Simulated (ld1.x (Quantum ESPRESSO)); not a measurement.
# Curium: generating and testing a TM potential

Aim: build the potential from the settings below, then test how well it stands in for the atom: other configurations, scattering, ghost states and the plane-wave cutoff that it needs.

The numbers are computed with ld1.x (Quantum ESPRESSO) 7.5 (PBEsol, scalar-relativistic, spin-unpolarised reference atom).

15 further runs of the same task are left out: 9 that didn't finish, 6 set aside as unsound or not needed.

## 1. The atom and the settings

The settings as typed:

```
element                        : curium (Cm, Z = 96)
type                           : norm-conserving Troullier–Martins (Kleinman–Bylander form)
frozen core                    : [Xe] 4f14 5d10
valence charge                 : 18
reference configuration        : 5f7 6s2 6p6 6d1 7s2 7p0
partial waves                  : 6p (bound): rc 2.35 bohr; 6d (bound): rc 3.40 bohr; 5f (bound): rc 1.15 bohr; 6s (bound): rc 1.40 bohr
occupied shells without a wave : 7s
local potential                : the s channel
core correction                : not asked for
```

The nodes and maxima of the atom's own shells, from an earlier all-electron run, set the scale for the radii.

All-electron outer shells of the reference configuration (PBEsol, scalar-relativistic, ld1.x):

| shell | level (eV) | outermost node (bohr) | outermost maximum (bohr) |
| --- | --- | --- | --- |
| 5p | -247.39 | 0.38 | 0.65 |
| 5d | -120.98 | 0.40 | 0.73 |
| 6s | -56.11 | 0.72 | 1.23 |
| 6p | -25.98 | 0.82 | 1.49 |
| 5f | -6.81 | 0.40 | 0.91 |
| 7s | -4.56 | 1.60 | 3.23 |
| 6d | -2.03 | 0.98 | 2.25 |
| 7p | -1.08 | 2.06 | 4.76 |

## 2. The generation run

Contents of Cm.in:

```
 &input
   title='Cm', zed=96., rel=1, dft='PBESOL', iswitch=3,
   config='[Rn] 5f7 6d1 7s2 7p0',
   nld=4, rlderiv=3.70, eminld=-6.0, emaxld=5.0, deld=0.02
 /
 &inputp
   pseudotype=2, tm=.true., lloc=0,
   nlcc=.false.,
   file_pseudopw='Cm.UPF', file_wfcaegen='ae.wfc', file_wfcncgen='nc.wfc', file_beta='beta', file_chi='chi'
 /
4
6P  2  1   6.00   0.00  2.35  2.35  0.0
6D  3  2   1.00   0.00  3.40  3.40  0.0
5F  4  3   7.00   0.00  1.15  1.15  0.0
6S  1  0   2.00   0.00  1.40  1.40  0.0
 &test
   configts(1)='5f7 6s2 6p6 6d1 7s2 7p0'
 /
```

Run with:

```bash
ld1.x < Cm.in > Cm.out
```

Output in Cm.out (without the banner and most projector matrices):

```text
     Program LD1 v.7.5
     --------------------------- All-electron run ----------------------------

     Cm
     scalar relativistic calculation

     atomic number is 96.00
     dft =PBESOL   lsd =0 sic =0 latt =0  beta=0.20 tr2=1.0E-14
     Exchange-correlation= PBESOL
                           (   1   4  10   8   0   0   0)
     mesh =1295 r(mesh) = 100.54967 a.u. xmin = -7.00 dx = 0.01250
     1 Ry =  13.60569312 eV, c = 137.03599908

     n l     nl                  e(Ry)          e(Ha)          e(eV)
     1 0     1S 1( 2.00)     -9477.2735     -4738.6367   -128944.8743
     2 0     2S 1( 2.00)     -1801.6485      -900.8243    -24512.6771
     2 1     2P 1( 6.00)     -1471.5662      -735.7831    -20021.6783
     3 0     3S 1( 2.00)      -461.2860      -230.6430     -6276.1163
     3 1     3P 1( 6.00)      -370.6799      -185.3400     -5043.3570
     4 0     4S 1( 2.00)      -120.6383       -60.3191     -1641.3671
     4 1     4P 1( 6.00)       -91.1219       -45.5609     -1239.7766
     3 2     3D 1(10.00)      -297.6496      -148.8248     -4049.7289
     5 0     5S 1( 2.00)       -27.5107       -13.7554      -374.3027
     5 1     5P 1( 6.00)       -18.1828        -9.0914      -247.3902
     4 2     4D 1(10.00)       -63.3572       -31.6786      -862.0183
     6 0     6S 1( 2.00)        -4.1240        -2.0620       -56.1099
     5 2     5D 1(10.00)        -8.8917        -4.4459      -120.9781
     4 3     4F 1(14.00)       -34.5700       -17.2850      -470.3491
     6 1     6P 1( 6.00)        -1.9092        -0.9546       -25.9759
     5 3     5F 1( 7.00)        -0.5004        -0.2502        -6.8079
     6 2     6D 1( 1.00)        -0.1493        -0.0747        -2.0316
     7 0     7S 1( 2.00)        -0.3350        -0.1675        -4.5577
     7 1     7P 1( 0.00)        -0.0795        -0.0398        -1.0823

     final scf error:  4.9E-15 reached in  29 iterations

     Etot =  -62436.475993 Ry,  -31218.237997 Ha, -849491.532048 eV

     Ekin =   75004.784874 Ry,   37502.392437 Ha, 1020492.085748 eV
     Encl = -159498.753441 Ry,  -79749.376721 Ha,-2170091.092825 eV
     Eh   =   23062.797277 Ry,   11531.398639 Ha,  313785.342313 eV
     Exc  =   -1005.304703 Ry,    -502.652352 Ha,  -13677.867284 eV

     normalization and overlap integrals

     s(1S/1S) =  1.000000  <r> =   0.0128  <r2> =    0.0002  r(max) =   0.0075
     s(2S/2S) =  1.000000  <r> =   0.0536  <r2> =    0.0034  r(max) =   0.0450
     s(2P/2P) =  1.000000  <r> =   0.0507  <r2> =    0.0031  r(max) =   0.0392
     s(3S/3S) =  1.000000  <r> =   0.1386  <r2> =    0.0220  r(max) =   0.1285
     s(3P/3P) =  1.000000  <r> =   0.1439  <r2> =    0.0241  r(max) =   0.1318
     s(4S/4S) =  1.000000  <r> =   0.2987  <r2> =    0.1006  r(max) =   0.2860
     s(4P/4P) =  1.000000  <r> =   0.3239  <r2> =    0.1190  r(max) =   0.3082
     s(3D/3D) =  1.000000  <r> =   0.1312  <r2> =    0.0201  r(max) =   0.1079
     s(5S/5S) =  1.000000  <r> =   0.6126  <r2> =    0.4194  r(max) =   0.5831
     s(5P/5P) =  1.000000  <r> =   0.6923  <r2> =    0.5377  r(max) =   0.6526
     s(4D/4D) =  1.000000  <r> =   0.3352  <r2> =    0.1291  r(max) =   0.3082
     s(6S/6S) =  1.000000  <r> =   1.3429  <r2> =    2.0150  r(max) =   1.2345
     s(5D/5D) =  1.000000  <r> =   0.8044  <r2> =    0.7346  r(max) =   0.7303
     s(4F/4F) =  1.000000  <r> =   0.3275  <r2> =    0.1250  r(max) =   0.2653
     s(6P/6P) =  1.000000  <r> =   1.6820  <r2> =    3.1907  r(max) =   1.4891
     s(5F/5F) =  1.000000  <r> =   1.2311  <r2> =    1.8773  r(max) =   0.9145
     s(6D/6D) =  1.000000  <r> =   3.1857  <r2> =   12.4097  r(max) =   2.2494
     s(7S/7S) =  1.000000  <r> =   3.8077  <r2> =   16.4312  r(max) =   3.2322
     s(7P/7P) =  1.000000  <r> =   5.9176  <r2> =   40.5997  r(max) =   4.7619

     ------------------------ End of All-electron run ------------------------

     --------------------- Generating NC pseudopotential ---------------------

      Generating local pot.: lloc=0, matching radius rcloc =   1.4000

      Wfc   6P  rcut= 2.365  Using Troullier-Martins method

      Wfc   6D  rcut= 3.441  Using Troullier-Martins method

      Wfc   5F  rcut= 1.145  Using Troullier-Martins method

     ------------------- End of pseudopotential generation -------------------

     [... the all-electron block is printed once more ...]


     Computing logarithmic derivative in   3.68556
     Message from routine run_pseudo:
     Warning: convergence not achieved
     Computing logarithmic derivative in   3.68556
     Computing the partial wave expansion
       no projector for channel:   0
     R is outside the sphere for l=    1 j= 0.00
     R is outside the sphere for l=    2 j= 0.00
     R is outside the sphere for l=    3 j= 0.00

     ---------------------- Testing the pseudopotential ----------------------

     Cm
     scalar relativistic calculation

     atomic number is 96.00   valence charge is 18.00
     dft =PBESOL   lsd =0 sic =0 latt =0  beta=0.20 tr2=1.0E-14
     mesh =1295 r(mesh) = 100.54967 xmin = -7.00 dx = 0.01250

     n l     nl             e AE (Ry)        e PS (Ry)    De AE-PS (Ry)
     4 3     5F   1( 7.00)       -0.50037       -0.50026       -0.00011
     1 0     6S   1( 2.00)       -4.12400       -4.12405        0.00005
     2 1     6P   1( 6.00)       -1.90919       -1.90920        0.00000
     3 2     6D   1( 1.00)       -0.14932       -0.14932        0.00000
     2 0     7S   1( 2.00)       -0.33498       -0.33998        0.00500
     3 1     7P   1( 0.00)       -0.07955       -0.08162        0.00207

     eps = 1.2E-11  iter =201

     Etot =  -62436.475993 Ry,  -31218.237997 Ha, -849491.532048 eV
     Etotps =  -191.484888 Ry,     -95.742444 Ha,   -2605.284630 eV

     Ekin =     125.276812 Ry,      62.638406 Ha,    1704.477864 eV
     Encl =    -393.853160 Ry,    -196.926580 Ha,   -5358.645227 eV
     Ehrt =     173.496044 Ry,      86.748022 Ha,    2360.533929 eV
     Ecxc =     -19.610600 Ry,      -9.805300 Ha,    -266.815812 eV
     Epseu=     -76.793984 Ry,     -38.396992 Ha,   -1044.835384 eV

     ---------------------- End of pseudopotential test ----------------------
```

Wall time 4.6 s (1 thread of Neoverse-V2, shared host). This counts the later configuration tests of the new file too.

All-electron and pseudo partial waves u(r) = r·R(r), from the program's wave files:

```tsv
r (bohr)	6p AE	6p PS	6s AE	6s PS
0.170	0.0638	0.0246	0.1489	0.0424
0.340	0.1036	0.0959	-0.0424	0.1064
0.510	-0.4511	0.2071	-0.5854	0.2209
0.680	-0.3460	0.3469	-0.1393	0.4152
0.850	0.0912	0.5001	0.4992	0.6810
1.020	0.5031	0.6481	0.9037	0.9292
1.190	0.7695	0.7708	1.0454	1.0460
1.360	0.8929	0.8500	1.0127	1.0127
1.530	0.9121	0.8752	0.8924	0.8924
1.700	0.8663	0.8477	0.7423	0.7423
1.870	0.7857	0.7800	0.5944	0.5944
2.040	0.6909	0.6900	0.4636	0.4636
2.210	0.5943	0.5943	0.3548	0.3548
2.380	0.5033	0.5033	0.2678	0.2678
2.550	0.4212	0.4212	0.2000	0.2000
2.720	0.3495	0.3495	0.1482	0.1482
2.890	0.2881	0.2881	0.1091	0.1091
3.060	0.2362	0.2362	0.0800	0.0800
3.230	0.1929	0.1929	0.0584	0.0584
3.400	0.1570	0.1570	0.0425	0.0425
3.570	0.1274	0.1274	0.0308	0.0308
3.740	0.1032	0.1032	0.0224	0.0224
3.910	0.0833	0.0833	0.0162	0.0162
4.080	0.0672	0.0672	0.0117	0.0117
4.250	0.0541	0.0541	0.0084	0.0084
4.420	0.0435	0.0435	0.0060	0.0060
```

[end of part 1 of 2]
